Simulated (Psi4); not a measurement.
**PBE0/6-311+G(d,p) run of Si2H4OF2 (SMILES O[SiH](F)[SiH2]F)**

Aim: the vertical ionisation energy of Si2H4OF2 at PBE0/6-311+G**, from 2 runs. 

The calculation is run with Psi4 1.11.

3 further runs of the same task are left out: 1 that didn't finish, 2 set aside as unsound or not needed. Runs told in other sessions of the task aren't counted.

## Step 1: The system as given

Si2H4OF2 has 9 atoms, charge 0, and is taken as a singlet. SMILES: `O[SiH](F)[SiH2]F`. The shape is that of a PBE0-D4/def2-TZVP optimisation. This is one conformer, not always the lowest.

Bond lengths: O1–Si2 1.634 Å, Si2–F3 1.601 Å, Si2–Si4 2.358 Å, Si4–F5 1.612 Å, O1–H6 0.959 Å, Si2–H7 1.480 Å, Si4–H8 1.485 Å, Si4–H9 1.487 Å. Some angles: O1–Si2–F3 110.8°, O1–Si2–Si4 109.5°, F3–Si2–Si4 107.8°, Si2–Si4–F5 106.0°, O1–Si2–H7 106.2°, F3–Si2–H7 107.1°, Si4–Si2–H7 115.4°, Si2–O1–H6 118.4°, Si2–Si4–H8 114.0°, Si2–Si4–H9 111.6°.

## Step 2: A single-point energy at PBE0/6-311+G(d,p)

The input, calc.inp:

```
memory 1600 mb

molecule molecule1 {
  0 1
  O      0.844300     1.766700    -0.485000
  Si     0.969400     0.137800    -0.453100
  F      0.986700    -0.459700    -1.938500
  Si    -0.894000    -0.772400     0.668300
  F     -2.133900     0.202600     0.333800
  H     -0.014200     2.154900    -0.665100
  H      2.284600    -0.163900     0.153800
  H     -1.253000    -2.143900     0.226600
  H     -0.701500    -0.768300     2.142300
  units angstrom
  symmetry c1
}

set globals {
  basis 6-311+G**
  puream true
  scf_type pk
  dft_radial_points 99
  dft_spherical_points 590
}

E = energy('pbe0')
```

The run is started by

```
psi4 -i calc.inp -o calc.out -n 1
```

calc.out:

```text
[...]
  Running in c1 symmetry.
[...]
  Nuclear repulsion =  307.691362764727273
[...]
  Multiplicity = 1
[...]
  Nalpha       = 29
  Nbeta        = 29
[...]
    Number of basis functions: 150
[...]
   @RKS iter   1:  -855.79139957943835   -4.66775e-01   5.98385e-03 ADIIS/DIIS
[...]
   @RKS iter   9:  -856.03687715946387   -1.58977e-08   4.09731e-07 DIIS
[...]
    Orbital Energies [Eh]
    ---------------------
    Doubly Occupied:
       1A    -66.304812     2A    -66.288732     3A    -24.769114
       4A    -24.766625     5A    -19.231596     6A     -5.387843
       7A     -5.374421     8A     -3.724189     9A     -3.722063
      10A     -3.720152    11A     -3.711214    12A     -3.707001
      13A     -3.706969    14A     -1.232359    15A     -1.231625
      16A     -1.063775    17A     -0.621669    18A     -0.587157
      19A     -0.537659    20A     -0.487451    21A     -0.484396
      22A     -0.477907    23A     -0.474847    24A     -0.459902
      25A     -0.427539    26A     -0.405023    27A     -0.378756
      28A     -0.367783    29A     -0.309797
[...]
  @RKS Final Energy:  -856.03687715946387
   => Energetics <=
    Nuclear Repulsion Energy =            307.6913627647272733
    One-Electron Energy =               -1800.5846864840764283
    Two-Electron Energy =                 691.7190953917402112
    DFT Exchange-Correlation Energy =     -54.8626488318549761
    Empirical Dispersion Energy =           0.0000000000000000
    VV10 Nonlocal Energy =                  0.0000000000000000
    Total Energy =                       -856.0368771594638702
[...]
 Multipole Moments:
 ------------------------------------------------------------------------------------
     Multipole            Electronic (a.u.)      Nuclear  (a.u.)        Total (a.u.)
 ------------------------------------------------------------------------------------
 L = 1.  Multiply by 2.5417464519 to convert [e a0] to [Debye]
 Dipole X            :         -1.5377060            1.4823891           -0.0553169
 Dipole Y            :          0.4865954           -0.7050850           -0.2184895
 Dipole Z            :         -3.2515401            3.7666490            0.5151088
 Magnitude           :                                                    0.5622586
[...]
```

Run time: 32 s. Hardware: 1 thread of AMD EPYC 9B14 (Zen 4), shared host; peak memory 1.2 GiB.

## Step 3: The doublet cation

The input, f2h4osi2.in:

```
memory 1600 MB

molecule m {
  1 2
  O      0.844300     1.766700    -0.485000
  Si     0.969400     0.137800    -0.453100
  F      0.986700    -0.459700    -1.938500
  Si    -0.894000    -0.772400     0.668300
  F     -2.133900     0.202600     0.333800
  H     -0.014200     2.154900    -0.665100
  H      2.284600    -0.163900     0.153800
  H     -1.253000    -2.143900     0.226600
  H     -0.701500    -0.768300     2.142300
  units angstrom
  symmetry c1
}

set basis 6-311+G**
set reference uks
set puream true
set scf_type pk
set dft_radial_points 99
set dft_spherical_points 590
set maxiter 100

energy('pbe0')
print_variables()
```

The run is started by

```
psi4 -n 1 f2h4osi2.in f2h4osi2.out
```

f2h4osi2.out:

```text
[...]
  Running in c1 symmetry.
[...]
  Nuclear repulsion =  307.691362764727273
[...]
  Multiplicity = 2
[...]
  Nalpha       = 29
  Nbeta        = 28
[...]
    Number of basis functions: 150
[...]
   @UKS iter   1:  -855.43058931287032   -1.05965e-01   5.62038e-03 DIIS/ADIIS
[...]
   @UKS iter  11:  -855.64860071891303   -1.15791e-07   5.47348e-07 DIIS
[...]
   @S^2 Observed:                7.549152404E-01
[...]
    Orbital Energies [Eh]
    ---------------------
    Alpha Occupied:
       1A    -66.557642     2A    -66.541539     3A    -24.990516
       4A    -24.987876     5A    -19.469183     6A     -5.639992
       7A     -5.626100     8A     -3.977228     9A     -3.974490
      10A     -3.971743    11A     -3.964247    12A     -3.960520
      13A     -3.956169    14A     -1.448790    15A     -1.447896
      16A     -1.293830    17A     -0.860931    18A     -0.813335
      19A     -0.756367    20A     -0.712300    21A     -0.704774
      22A     -0.694646    23A     -0.687869    24A     -0.675888
      25A     -0.657192    26A     -0.633641    27A     -0.601937
      28A     -0.588190    29A     -0.569570
    Alpha Virtual:
[...]
  @UKS Final Energy:  -855.64860071891303
   => Energetics <=
    Nuclear Repulsion Energy =            307.6913627647272733
    One-Electron Energy =               -1787.1718577690699021
    Two-Electron Energy =                 678.4162723092567830
    DFT Exchange-Correlation Energy =     -54.5843780238271421
    Empirical Dispersion Energy =           0.0000000000000000
    VV10 Nonlocal Energy =                  0.0000000000000000
    Total Energy =                       -855.6486007189130305
  UHF NO Occupations:
  HONO-2 :   27  A 1.9993294
  HONO-1 :   28  A 1.9989778
[...]
 Multipole Moments:
 ------------------------------------------------------------------------------------
     Multipole            Electronic (a.u.)      Nuclear  (a.u.)        Total (a.u.)
 ------------------------------------------------------------------------------------
 L = 1.  Multiply by 2.5417464519 to convert [e a0] to [Debye]
 Dipole X            :         -1.2284634            1.4823891            0.2539257
 Dipole Y            :          0.0868264           -0.7050850           -0.6182585
 Dipole Z            :         -2.5717857            3.7666490            1.1948633
 Magnitude           :                                                    1.3690947
[...]
```

It took 50 s on 1 thread of AMD EPYC 9B14 (Zen 4), shared host; peak memory 1.2 GiB.

## Step 4: Summary of results

At PBE0/6-311+G**:

```
                                          quantity          value
                    singlet Si2H4OF2: total energy  -856.03688 Eh
                   singlet Si2H4OF2: dipole moment         1.43 D
                     singlet Si2H4OF2: HOMO energy       -8.43 eV
                     singlet Si2H4OF2: LUMO energy       -1.35 eV
                   singlet Si2H4OF2: HOMO–LUMO gap        7.08 eV
                      doublet cation: total energy  -855.64860 Eh
doublet cation: HOMO energy (highest over α and β)      -15.50 eV
 doublet cation: LUMO energy (lowest over α and β)      -12.68 eV
                              doublet cation: ⟨S²⟩          0.755
vertical ionisation energy (to the doublet cation)      10.566 eV
```

**Reading.** Removing an electron at fixed nuclei costs 10.57 eV (244 kcal/mol). The negative HOMO energy of the first species, 8.43 eV, lies 2.14 eV below that difference.
